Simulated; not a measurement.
# Cr3CdN: what a guessed cell relaxes into

Aim: relax a trial structure of Cr3CdN and see where it ends.

Program: an electronic-structure code. Level of theory: DFT PBE, scalar-relativistic, plane waves, PAW. These are calculated values, not measurements.

2 further runs of the same task are left out: 1 that didn't finish, 1 set aside as unsound or not needed.

## Step 1: Starting point

Symmetry: P-6m2, No. 187, hexagonal system. The conventional cell has a = 3.855 Å, b = 3.855 Å, c = 6.179 Å, α = 90.00°, β = 90.00°, γ = 120.00°. Around Cr (site symmetry -6m2) lie 2 Cr at 2.04 Å and 3 Cd at 2.23 Å. Cr (site symmetry 3m) is surrounded by 2 Cr at 2.04 to 2.10 Å and 3 N at 2.46 Å. Around Cd (site symmetry -6m2) lie 3 Cr at 2.23 Å. Around N (site symmetry -6m2) lie 6 Cr at 2.46 Å.

As a file:

```cif
data_structure
_symmetry_space_group_name_H-M 'P 1'
_symmetry_Int_Tables_number 1
_cell_length_a 3.8546
_cell_length_b 3.8546
_cell_length_c 6.1790
_cell_angle_alpha 90.000
_cell_angle_beta 90.000
_cell_angle_gamma 120.000
_cell_volume 79.51
loop_
_atom_site_label
_atom_site_type_symbol
_atom_site_fract_x
_atom_site_fract_y
_atom_site_fract_z
_atom_site_occupancy
Cr1 Cr 0.33333 0.66667 0.00000 1
Cr2 Cr 0.33333 0.66667 0.66983 1
Cr3 Cr 0.33333 0.66667 0.33017 1
Cd1 Cd 0.66667 0.33333 0.00000 1
N1 N 0.66667 0.33333 0.50000 1
```

Recipe of the guess: random cell by space group and Wyckoff sites (P-6m2, No. 187). Lengths come from tabulated atomic sizes and are only a guess.

## Step 2: A first look at the guess

Contents of input.yaml:

```yaml
crystal:
  lattice:
    - [3.85456011, 0.0, 0.0]
    - [-1.92728005, 3.33814697, 0.0]
    - [0.0, 0.0, 6.17897683]
  atoms:
    - { symbol: Cr, position: [0.33333333, 0.66666667, 0.0], spin: 3.0 }
    - { symbol: Cr, position: [0.33333333, 0.66666667, 0.66983396], spin: 3.0 }
    - { symbol: Cr, position: [0.33333333, 0.66666667, 0.33016604], spin: 3.0 }
    - { symbol: Cd, position: [0.66666667, 0.33333333, 0.0] }
    - { symbol: "N", position: [0.66666667, 0.33333333, 0.5] }
basis:
  ecutwfc: 420
kpoints:
  mp_grid: { grid: [6, 6, 4] }
hamiltonian:
  xc: pbe
scf:
  occupations: { method: gaussian, width: 0.1 }
  lower_state_search: "off"
output:
  forces: true
  stress: true
  eigenvalues: true
  populations: true
magnetization:
  spin_polarized: true
```

Command:

```bash
> dft run input.yaml --threads 1 --pin off --max-ram 2560MiB --backend cpu --events-out ev --progress --plain --runs-dir out
```

Standard output, cut to the lines that bear on the results:

```text
[...]
SCF converged after 20 iterations
Magnetization: 4.0670 μB (35.5335 up, 31.4665 down)
Absolute magnetization: 6.5091 μB (∫|ρ↑−ρ↓|, with the PAW one-centre terms)
Spin contamination: 0.7655 ħ² per cell (⟨S²⟩ above its minimum at these occupations)
Per-site moments (μB) at R_I (Å): [(-0.8013506806829257, 0.8415364283753018), (2.0398673096531095, 0.8415364283753021), (2.039867309653109, 0.8415364283753018), (-0.013737255402927468, 0.9179904175301942), (-0.2166780395655518, 1.0149331868396)]
Free energy (F): -18761.517875 eV
[...]
E sigma→0 (E₀):  -18761.504833 eV
Entropy (-TS):   -0.026083 eV (-5.217 meV/atom)
Fermi energy:    12.430786 eV
[...]
--- Forces (eV/Å), atoms counted from 1 ---
  atom   1  Cr    -0.00000000    -0.00000000     0.00000000
  atom   2  Cr    -0.00000000     0.00000000     1.71388596
  atom   3  Cr    -0.00000000     0.00000000    -1.71388596
  atom   4  Cd     0.00000000     0.00000000     0.00000000
  atom   5  N      0.00000000    -0.00000000     0.00000000
[...]
--- Stress (GPa, compression-positive) ---
       11.894447       0.000000       0.000000
        0.000000      11.894447       0.000000
        0.000000       0.000000      18.889048
  P = ⅓ Tr σ = 14.2260 GPa (142.260 kbar)
--- Band table (eV; the first three rows and the last of 42) ---
[...]
--- Löwdin populations: 5 sites ---
  site symbol       q [e]    m [muB]
     0     Cr     14.5476    -1.0313
     1     Cr     13.5409     2.6418
     2     Cr     13.5409     2.6418
     3     Cd     18.9473    -0.0097
     4      N      5.9330    -0.2262
  spilling = 0.007318 (of n_electrons = 67.000000)
```

Wall time 11 s (1 thread of AMD EPYC 9R45 (Zen 5), shared host); peak memory 0.41 GiB.

Site by site:

```
atom  moment in the atom's sphere (μB)  Löwdin electrons
 Cr1                             -0.80             14.55
 Cr2                              2.04             13.54
 Cr3                              2.04             13.54
 Cd4                             -0.01             18.95
  N5                             -0.22              5.93
```

The Löwdin counts miss 0.49 of the 67 electrons, which the atomic orbitals do not span, so they are no charges.

Read-out: pressure 14.2 GPa, largest force 1.71 eV/Å, gap on this mesh none (metal). A guess like this is first relaxed loosely on the coarse mesh.

## Step 3: A loose first relaxation

Changes to input.yaml since step 2:

```diff
@@ -27 +27,6 @@
   spin_polarized: true
+relax:
+  adjacent_minimum: "off"
+  f_tol: 0.04
+  max_steps: 70
+  cell: { stress_tol: 0.4 }
```

Command:

```bash
> dft run input.yaml --threads 1 --pin off --max-ram 2560MiB --backend cpu --events-out ev --progress --plain --runs-dir out
```

Standard output:

```text
Warning: RAYON_NUM_THREADS=1 ignored (pool sized by the plan → 1); use --threads N
Engine: dft, x86_64-unknown-linux-gnu
Pseudopotentials: kind: paw
Pseudopotential: Cr, paw, valence charge 14, recommended cutoff 420 eV (normal), Cr.paw
Pseudopotential: Cd, paw, valence charge 20, recommended cutoff 420 eV (normal), Cd.paw
Pseudopotential: N, paw, valence charge 5, recommended cutoff 420 eV (normal), N.paw
Functional definition: PBE
  parameter kappa = 0.804
  parameter beta = 0.06672455060314922
  exchange = pbe_x(kappa = kappa, mu = beta*pi^2/3)
  correlation = pbe_c(beta = beta)
Crystal: 5 atoms, lattice volume = 79.505 Å³
Basis set: ecut = 420 eV, 1557 PW (Γ), exchange–correlation on 54×54×90 points (8 copies of the dense FFT grid, shifted against one another)
Bands: 46, of which v1, the nominal top of the filled ones, is band 34 counted from 1 (33 counted from 0)
Symmetry: 12 space group operations
Space group: P-6m2 (ITA 187), of the structure as read, at distance tolerance 4.3e-5 Å
Magnetic group: BNS 187.209 (UNI 1439), of the structure as read, at distance tolerance 4.3e-5 Å
k-points: 21 of 144 (time reversal used)
Non-local potential: Cr, projectors of the file, l = 0: 3, l = 1: 2, l = 2: 3, l = 3: 1
Non-local potential: Cd, projectors of the file, l = 0: 3, l = 1: 2, l = 2: 2, l = 3: 1
Non-local potential: N, projectors of the file, l = 0: 2, l = 1: 2, l = 2: 1
PAW form: soft (Blöchl's): semilocal exchange-correlation on the pseudo side does not see the compensation charge
PAW one-centre angular grid: Cr, 590 points (default); XC on 64 Gauss nodes
PAW one-centre angular grid: Cd, 590 points (default); XC on 64 Gauss nodes
PAW one-centre angular grid: N, 110 points (default); XC on 64 Gauss nodes
Initial density: superposition of atomic densities (chi_scale 0.1, normalization cell, long waves kept (reshape's long-wave potential 0.40 eV rms))
Starting moments: Σ|m| = 9 μB on 3 of 5 sites
Initial wavefunctions: pseudopotential atomic-orbital guess
Functional: x = pbe(κ = 0.804, μ = 0.2195149727645171), c = pbe(β = 0.06672455060314922)
SCF iter   1: F=—  HF=-18765.994161 eV  |F-HF|=—  |Δ(HF+E_count)|=         —  Δρ=1.54e-1 (↑1.54e-1 ↓1.52e-1)  dr2=1.09e2  dr2_m=4.80e0  M=4.035 μB ∫|m|=4.565 μB  β_m=0.30  ethr=3.10e-3  ⟨swp⟩=5.8  Hψ=6747  notcnv=0
preconditioner: auto → Kerker (q_TF=auto, 2.652 Å⁻¹)  [metal: Δε(μ)=0.016 eV  Ē_g=8.510 eV  σ=0.100 eV  W_gap=0.09  n_scr=22 (ndim 8)  ℏωp=24.6 eV  f_vac=0.001  D(μ)=5.35/eV (n_scr^D=54)]
spin=Collinear: Kerker preconditioning applied to the charge; magnetization (m = ρ↑ − ρ↓) channel mixes plain (no charge-response kernel on spin).
SCF iter   2: F=—  HF=-18766.382262 eV  |F-HF|=—  |Δ(HF+E_count)|=   3.88e-1  Δρ=2.05e-1 (↑2.05e-1 ↓1.06e-1)  dr2=8.31e1  dr2_m=3.83e0  M=5.850 μB ∫|m|=6.130 μB  β_m=0.30  ethr=3.10e-3  ⟨swp⟩=3.1  Hψ=4255  notcnv=0  defer=165
SCF iter   3: F=—  HF=-18761.323597 eV  |F-HF|=—  |Δ(HF+E_count)|=    5.06e0  Δρ=6.00e-2 (↑6.00e-2 ↓4.94e-2)  dr2=4.62e0  dr2_m=1.84e0  M=5.379 μB ∫|m|=6.011 μB  β_m=0.30  ethr=3.10e-3  ⟨swp⟩=3.1  Hψ=4289  notcnv=0  defer=128
Mixer restart at iter 3: flushing history
spin-set hold released at iteration 3 (the charge has settled, or the pull on large starting moments outlasts its swing): the magnetisation degrees of freedom join the quasi-Newton model from the next iteration; the mixer history was flushed
SCF iter   4: F=—  HF=-18761.352782 eV  |F-HF|=—  |Δ(HF+E_count)|=   2.92e-2  Δρ=5.13e-2 (↑5.13e-2 ↓3.53e-2)  dr2=1.49e0  dr2_m=1.08e0  M=5.372 μB ∫|m|=5.983 μB  β_m=0.56  ethr=3.10e-3  ⟨swp⟩=2.0  Hψ=2329  notcnv=0  defer=125
SCF iter   5: F=—  HF=-18762.109758 eV  |F-HF|=—  |Δ(HF+E_count)|=   7.57e-1  Δρ=6.65e-2 (↑6.65e-2 ↓6.52e-2)  dr2=2.16e1  dr2_m=6.43e-1  M=4.588 μB ∫|m|=5.248 μB  β_m=0.24  ethr=2.23e-3  ⟨swp⟩=2.2  Hψ=3664  notcnv=0  defer=123  recentre
SCF iter   6: F=—  HF=-18761.449879 eV  |F-HF|=—  |Δ(HF+E_count)|=   6.60e-1  Δρ=3.66e-2 (↑3.66e-2 ↓1.76e-2)  dr2=8.84e-1  dr2_m=3.76e-1  M=5.089 μB ∫|m|=5.647 μB  β_m=0.39  ethr=2.23e-3  ⟨swp⟩=2.3  Hψ=2864  notcnv=0  defer=123
SCF iter   7: F=—  HF=-18761.446187 eV  |F-HF|=—  |Δ(HF+E_count)|=   3.69e-3  Δρ=1.03e-2 (↑1.03e-2 ↓7.18e-3)  dr2=9.26e-2  dr2_m=4.51e-2  M=4.521 μB ∫|m|=5.157 μB  β_m=0.49  ethr=1.32e-3  ⟨swp⟩=2.0  Hψ=3329  notcnv=0  defer=127
SCF iter   8: F=—  HF=-18761.460028 eV  |F-HF|=—  |Δ(HF+E_count)|=   1.38e-2  Δρ=8.72e-3 (↑4.13e-3 ↓8.72e-3)  dr2=5.07e-2  dr2_m=2.47e-2  M=4.397 μB ∫|m|=5.130 μB  β_m=0.74  ethr=1.38e-4  ⟨swp⟩=2.0  Hψ=2457  notcnv=0  defer=127
SCF iter   9: F=—  HF=-18761.494472 eV  |F-HF|=—  |Δ(HF+E_count)|=   3.44e-2  Δρ=6.06e-3 (↑2.56e-3 ↓6.06e-3)  dr2=1.57e-2  dr2_m=1.18e-2  M=4.238 μB ∫|m|=5.604 μB  β_m=0.87  ethr=7.57e-5  ⟨swp⟩=2.0  Hψ=2821  notcnv=0  defer=127
SCF iter  10: F=—  HF=-18761.512506 eV  |F-HF|=—  |Δ(HF+E_count)|=   1.80e-2  Δρ=6.67e-3 (↑6.67e-3 ↓1.23e-3)  dr2=9.19e-2  dr2_m=7.73e-3  M=4.179 μB ∫|m|=6.017 μB  β_m=0.94  ethr=2.34e-5  ⟨swp⟩=2.0  Hψ=2965  notcnv=0  defer=125  recentre
SCF iter  11: F=—  HF=-18761.514928 eV  |F-HF|=—  |Δ(HF+E_count)|=   2.42e-3  Δρ=8.05e-3 (↑8.05e-3 ↓1.82e-3)  dr2=1.27e-1  dr2_m=8.46e-3  M=4.172 μB ∫|m|=6.047 μB  β_m=0.67  ethr=2.34e-5  ⟨swp⟩=2.1  Hψ=2301  notcnv=0  defer=125
SCF iter  12: F=—  HF=-18761.515080 eV  |F-HF|=—  |Δ(HF+E_count)|=   1.52e-4  Δρ=4.33e-3 (↑4.33e-3 ↓1.33e-3)  dr2=2.75e-2  dr2_m=3.20e-3  M=4.123 μB ∫|m|=6.187 μB  β_m=0.53  ethr=2.34e-5  ⟨swp⟩=2.0  Hψ=2621  notcnv=0  defer=125
SCF iter  13: F=—  HF=-18761.516611 eV  |F-HF|=—  |Δ(HF+E_count)|=   1.53e-3  Δρ=2.26e-3 (↑7.85e-4 ↓2.26e-3)  dr2=3.48e-3  dr2_m=1.41e-3  M=4.074 μB ∫|m|=6.345 μB  β_m=0.55  ethr=2.34e-5  ⟨swp⟩=1.9  Hψ=2280  notcnv=0  defer=125
SCF iter  14: F=—  HF=-18761.517383 eV  |F-HF|=—  |Δ(HF+E_count)|=   7.72e-4  Δρ=6.04e-4 (↑6.04e-4 ↓5.50e-4)  dr2=2.21e-3  dr2_m=1.17e-4  M=4.051 μB ∫|m|=6.531 μB  β_m=0.62  ethr=5.20e-6  ⟨swp⟩=2.0  Hψ=2714  notcnv=0  defer=125
SCF iter  15: F=—  HF=-18761.517454 eV  |F-HF|=—  |Δ(HF+E_count)|=   7.15e-5  Δρ=6.08e-4 (↑6.08e-4 ↓4.96e-4)  dr2=1.72e-3  dr2_m=3.36e-5  M=4.063 μB ∫|m|=6.505 μB  β_m=0.54  ethr=3.29e-6  ⟨swp⟩=1.5  Hψ=1924  notcnv=0  defer=125
SCF iter  16: F=—  HF=-18761.517390 eV  |F-HF|=—  |Δ(HF+E_count)|=   6.46e-5  Δρ=3.96e-4 (↑2.72e-4 ↓3.96e-4)  dr2=1.26e-4  dr2_m=6.22e-5  M=4.069 μB ∫|m|=6.474 μB  β_m=0.51  ethr=2.56e-6  ⟨swp⟩=1.7  Hψ=1918  notcnv=0  defer=125
SCF iter  17: F=—  HF=-18761.517435 eV  |F-HF|=—  |Δ(HF+E_count)|=   4.58e-5  Δρ=1.19e-4 (↑9.58e-5 ↓1.19e-4)  dr2=2.39e-5  dr2_m=5.57e-6  M=4.067 μB ∫|m|=6.497 μB  β_m=0.75  ethr=1.88e-7  ⟨swp⟩=2.0  Hψ=2476  notcnv=0  defer=126
SCF iter  18: F=—  HF=-18761.517873 eV  |F-HF|=—  |Δ(HF+E_count)|=   4.38e-4  Δρ=8.48e-5 (↑2.04e-5 ↓8.48e-5)  dr2=1.23e-5  dr2_m=1.28e-6  M=4.068 μB ∫|m|=6.502 μB  β_m=0.78  ethr=3.57e-8  ⟨swp⟩=2.0  Hψ=2286  notcnv=0  defer=127
SCF iter  19: F=—  HF=-18761.517875 eV  |F-HF|=—  |Δ(HF+E_count)|=   1.19e-6  Δρ=2.08e-5 (↑7.40e-6 ↓2.08e-5)  dr2=5.80e-7  dr2_m=9.94e-8  M=4.067 μB ∫|m|=6.506 μB  β_m=0.89  ethr=1.84e-8  ⟨swp⟩=1.7  Hψ=1966  notcnv=0  defer=127
SCF iter  20: F=-18761.517875 eV  HF=-18761.517875 eV  |F-HF|=3.23e-8  |Δ(HF+E_count)|=   1.95e-7  Δρ=6.01e-6 (↑6.01e-6 ↓4.27e-6)  dr2=6.63e-8  dr2_m=5.40e-9  M=4.067 μB ∫|m|=6.508 μB  ethr=1.49e-10  ⟨swp⟩=8.5  Hψ=7472  notcnv=0
SCF 1 converged in 20 iterations: F = -18761.517875 eV  dr2 = 6.63e-8
relax step   1: F+E_penalty+E_count = -18761.51787481 eV  Δ(F+E_penalty+E_count) = +0.000e0 eV  max|allowed force component| = 1.714e0 eV/Å  Δτ_max = 0.0000 Å  P = +14.226 GPa  Ω = 79.505 Å³  (20 SCF iters, dr2 threshold 1.00e-7 eV, accepted)
[... from here on, the SCF cycles and remarks between the steps are left out ...]
relax step   2: F+E_penalty+E_count = -18762.04344292 eV  Δ(F+E_penalty+E_count) = -5.256e-1 eV  max|allowed force component| = 1.240e0 eV/Å  Δτ_max = 0.0226 Å  P = +5.159 GPa  Ω = 87.311 Å³  energy of the carried Pulay correction = -8.124e-3 eV  (17 SCF iters, dr2 threshold 5.00e-7 eV, accepted)
relax step   3: F+E_penalty+E_count = -18762.26422471 eV  Δ(F+E_penalty+E_count) = -2.208e-1 eV  max|allowed force component| = 1.543e-2 eV/Å  Δτ_max = 0.0581 Å  P = +2.373 GPa  Ω = 92.790 Å³  energy of the carried Pulay correction = -1.339e-2 eV  (14 SCF iters, dr2 threshold 5.00e-7 eV, accepted)
relax step   4: F+E_penalty+E_count = -18762.29503274 eV  Δ(F+E_penalty+E_count) = -3.081e-2 eV  max|allowed force component| = 2.383e-1 eV/Å  Δτ_max = 0.0106 Å  P = +0.043 GPa  Ω = 96.899 Å³  energy of the carried Pulay correction = -1.713e-2 eV  (16 SCF iters, dr2 threshold 5.00e-7 eV, accepted)
relax step   5: F+E_penalty+E_count = -18762.29822808 eV  Δ(F+E_penalty+E_count) = -3.195e-3 eV  max|allowed force component| = 5.252e-2 eV/Å  Δτ_max = 0.0085 Å  P = +0.015 GPa  Ω = 96.999 Å³  energy of the carried Pulay correction = -1.721e-2 eV  (9 SCF iters, dr2 threshold 5.00e-7 eV, accepted)
relax step   6: F+E_penalty+E_count = -18762.29834518 eV  Δ(F+E_penalty+E_count) = -1.171e-4 eV  max|allowed force component| = 1.451e-2 eV/Å  Δτ_max = 0.0020 Å  P = -0.012 GPa  Ω = 97.047 Å³  energy of the carried Pulay correction = -1.726e-2 eV  (9 SCF iters, dr2 threshold 1.72e-7 eV, accepted)
relax step   7: F+E_penalty+E_count = -18762.35917517 eV  Δ(F+E_penalty+E_count) = -6.083e-2 eV  max|allowed force component| = 1.414e-2 eV/Å  Δτ_max = 0.0000 Å  P = +1.010 GPa  Ω = 97.047 Å³  stress off target by 1.65e0 GPa  SCF on the basis re-selected at this cell (its energy is not comparable with the rows above)  (10 SCF iters)
relax step   8: F+E_penalty+E_count = -18762.36617058 eV  Δ(F+E_penalty+E_count) = -6.995e-3 eV  max|allowed force component| = 9.077e-3 eV/Å  Δτ_max = 0.0024 Å  P = +0.231 GPa  Ω = 99.073 Å³  energy of the carried Pulay correction = -1.961e-3 eV  (12 SCF iters, dr2 threshold 5.00e-7 eV, accepted)
relax step   9: F+E_penalty+E_count = -18762.36606328 eV  Δ(F+E_penalty+E_count) = +1.073e-4 eV  max|allowed force component| = 1.202e-3 eV/Å  Δτ_max = 0.0008 Å  P = -0.061 GPa  Ω = 99.839 Å³  energy of the carried Pulay correction = -2.803e-3 eV  (10 SCF iters, dr2 threshold 5.00e-7 eV, accepted)
relax step  10: F+E_penalty+E_count = -18762.36876032 eV  Δ(F+E_penalty+E_count) = -2.697e-3 eV  max|allowed force component| = 1.152e-3 eV/Å  Δτ_max = 0.0000 Å  P = -0.072 GPa  Ω = 99.839 Å³  stress off target by 8.81e-2 GPa  SCF on the basis re-selected at this cell (its energy is not comparable with the rows above)  (7 SCF iters)
basis re-selected at this cell: Δ(F+E_penalty+E_count) = -2.697e-3 eV, ΔP = -0.011 GPa vs the last step (what re-selecting the basis moved, of the pressure what is left beyond the Pulay correction that the steps carried, after the strain that the cell walked since its last selection, with what the two solves' SCF thresholds leave and, on support functions, any second-order correction that the steps lacked; it is no measure of the basis error at this ecutwfc). This SCF's stress stands 8.81e-2 GPa from its target on what of the cell is left free (relax.cell.stress_tol is 4.00e-1 GPa) and its largest allowed force component is 1.15e-3 eV/Å (relax.f_tol is 4.00e-2 eV/Å): within both
SCF converged after 7 iterations
Magnetization: 4.1586 μB (35.5793 up, 31.4207 down)
Absolute magnetization: 11.0059 μB (∫|ρ↑−ρ↓|, with the PAW one-centre terms)
Spin contamination: 2.6998 ħ² per cell (⟨S²⟩ above its minimum at these occupations)
Per-site moments (μB) at R_I (Å): [(-2.3170322833721335, 0.90652854088274), (3.0218981750413927, 0.90652854088274), (3.0218981750413896, 0.90652854088274), (-0.05377538188738265, 0.9721265605085307), (-0.5485047840705513, 1.1027220991221771)]
Free energy (F): -18762.368760 eV
Harris-Foulkes:  -18762.368760 eV  (|F-HF|=7.57e-10)
Internal energy: -18762.345493 eV  (E = F + TS)
E sigma→0 (E₀):  -18762.357127 eV
Entropy (-TS):   -0.023267 eV (-4.653 meV/atom)
Fermi energy:    9.113135 eV
--- Per-component energies (eV) ---
  E_band       = -1328.248617
  E_kinetic    = 1653.915307
  E_local      = -10377.209915  (includes V_loc(G=0)·N_el)
  E_nonlocal   = 335.702823
  E_hartree    = 4588.935539
  E_xc         = -646.500453
  E_vxc        = -819.693083  (∫ρ·V_xc dr)
  E_paw        = -7809.013333  (= ΣΔE_a)
  E_vpaw       = -1298.836567  (= ΣTr[D̂ρ^β])
  E_aug_tail   = 0.001179  (compensation charges beyond the density's cutoff)
  E_ewald      = -6508.176641
  E_smearing   = -0.023267  (= −TS)
  E_closure    = 0.000000  (closes the sum)
  Σ components = -18762.368760   (vs F -18762.368760, Δ=0.00e0)
--- Forces (eV/Å), atoms counted from 1 ---
  atom   1  Cr     0.00000000    -0.00000000     0.00000000
  atom   2  Cr    -0.00000000    -0.00000000    -0.00115242
  atom   3  Cr     0.00000000    -0.00000000     0.00115242
  atom   4  Cd     0.00000000    -0.00000000     0.00000000
  atom   5  N      0.00000000    -0.00000000     0.00000000
  max |Σ_I F_I| component: 3.05e-16 eV/Å
--- Stress (GPa, compression-positive) ---
       -0.088139       0.000000       0.000000
       -0.000000      -0.088139       0.000000
        0.000000       0.000000      -0.038989
  P = ⅓ Tr σ = -0.0718 GPa (-0.718 kbar)
--- Band table (eV; the first three rows and the last of 42) ---
  k-point 0 ↑: bands = ["-93.8961", "-63.6040", "-63.5670", "-60.4487", "-55.0159", "-55.0159", "-54.8153", "-35.1843", "-35.0405", "-34.9376", "-34.9376", "-34.9095", "-34.9095", "-31.9741", "-31.8718", "-31.8718", "-2.9063", "-0.0320", "-0.0320", "0.1348", "0.2468", "0.2468", "3.2656", "5.7158", "5.9575", "6.7479", "6.7479", "7.4105", "7.4105", "7.6877", "7.6877", "8.1456", "8.1456", "8.5804", "9.4834", "9.4834", "9.5189", "10.0901", "10.0901", "10.5855", "10.9899", "11.2594", "11.2594", "15.4504", "15.4504", "17.9790"]
[... 3 lines left out ...]
--- Relaxed structure (8 steps of the walk, 8 accepted, 2 SCFs on fresh bases) ---
  F+E_penalty+E_count = -18762.36876032 eV   max|allowed force component| = 1.152e-3 eV/Å   (the final SCF, on the basis selected at the relaxed cell)
  cell:  # Å, volume = 99.8393 Å³
    - [4.081872955607166, -3.0569900840980754e-9, 0.0]
    - [-2.0409364751561516, 3.5350056761049706, 0.0]
    - [0.0, 0.0, 6.919139230347364]
  atoms:
    - { symbol: Cr, position: [0.3333333333333334, 0.6666666666666667, 1.26335732543856e-19] }
    - { symbol: Cr, position: [0.3333333333333334, 0.6666666666666667, 0.6823817422323799] }
    - { symbol: Cr, position: [0.3333333333333334, 0.6666666666666667, 0.3176182577676201] }
    - { symbol: Cd, position: [0.6666666666666666, 0.3333333333333333, 1.26335732543856e-19] }
    - { symbol: N, position: [0.6666666666666666, 0.3333333333333333, 0.49999999999999994] }
--- Löwdin populations: 5 sites ---
  site symbol       q [e]    m [muB]
     0     Cr     14.4350    -2.9958
     1     Cr     13.5006     3.8584
     2     Cr     13.5006     3.8584
     3     Cd     19.1158    -0.0324
     4      N      5.9090    -0.6022
  spilling = 0.008045 (of n_electrons = 67.000000)
```

Run time: 78 s. Hardware: 1 thread of AMD EPYC 9R45 (Zen 5), shared host; peak memory 0.47 GiB.

The steps of the relaxation:

```csv
step,E - E(step 1) (eV/cell),largest force component (eV/Å),pressure (GPa),volume (Å³)
1,0.0000,1.7139,14.23,79.51
2,-0.5256,1.2395,5.16,87.31
3,-0.7463,0.0154,2.37,92.79
4,-0.7772,0.2383,0.04,96.90
5,-0.7804,0.0525,0.02,97.00
6,-0.7805,0.0145,-0.01,97.05
7,-0.8413,0.0141,1.01,97.05
8,-0.8483,0.0091,0.23,99.07
9,-0.8482,0.0012,-0.06,99.84
10,-0.8509,0.0012,-0.07,99.84
```

Step 1 is the start. Steps 7, 10 each repeat the geometry before them on a plane-wave basis chosen anew, so the energy can jump there without any move.

|  | before | after | change |
| --- | --- | --- | --- |
| a (Å) | 3.855 | 4.082 | +5.9 % |
| b (Å) | 3.855 | 4.082 | +5.9 % |
| c (Å) | 6.179 | 6.919 | +12.0 % |
| volume (Å³/atom) | 15.90 | 19.97 | +25.6 % |
| shortest distance (Å) | 2.040 | 2.198 | +7.7 % |
| space group (0.01 Å) | P-6m2 | P-6m2 | same |

Forces and stress were held to the start's 12 operations: a distortion of lower symmetry was not tested.

By site:

```
atom  moment in the atom's sphere (μB)  Löwdin electrons
 Cr1                             -2.32             14.43
 Cr2                              3.02             13.50
 Cr3                              3.02             13.50
 Cd4                             -0.05             19.12
  N5                             -0.55              5.91
```

The Löwdin counts miss 0.54 of the 67 electrons, which the atomic orbitals do not span, so they are no charges.

(Part 1 of 2 ends here.)
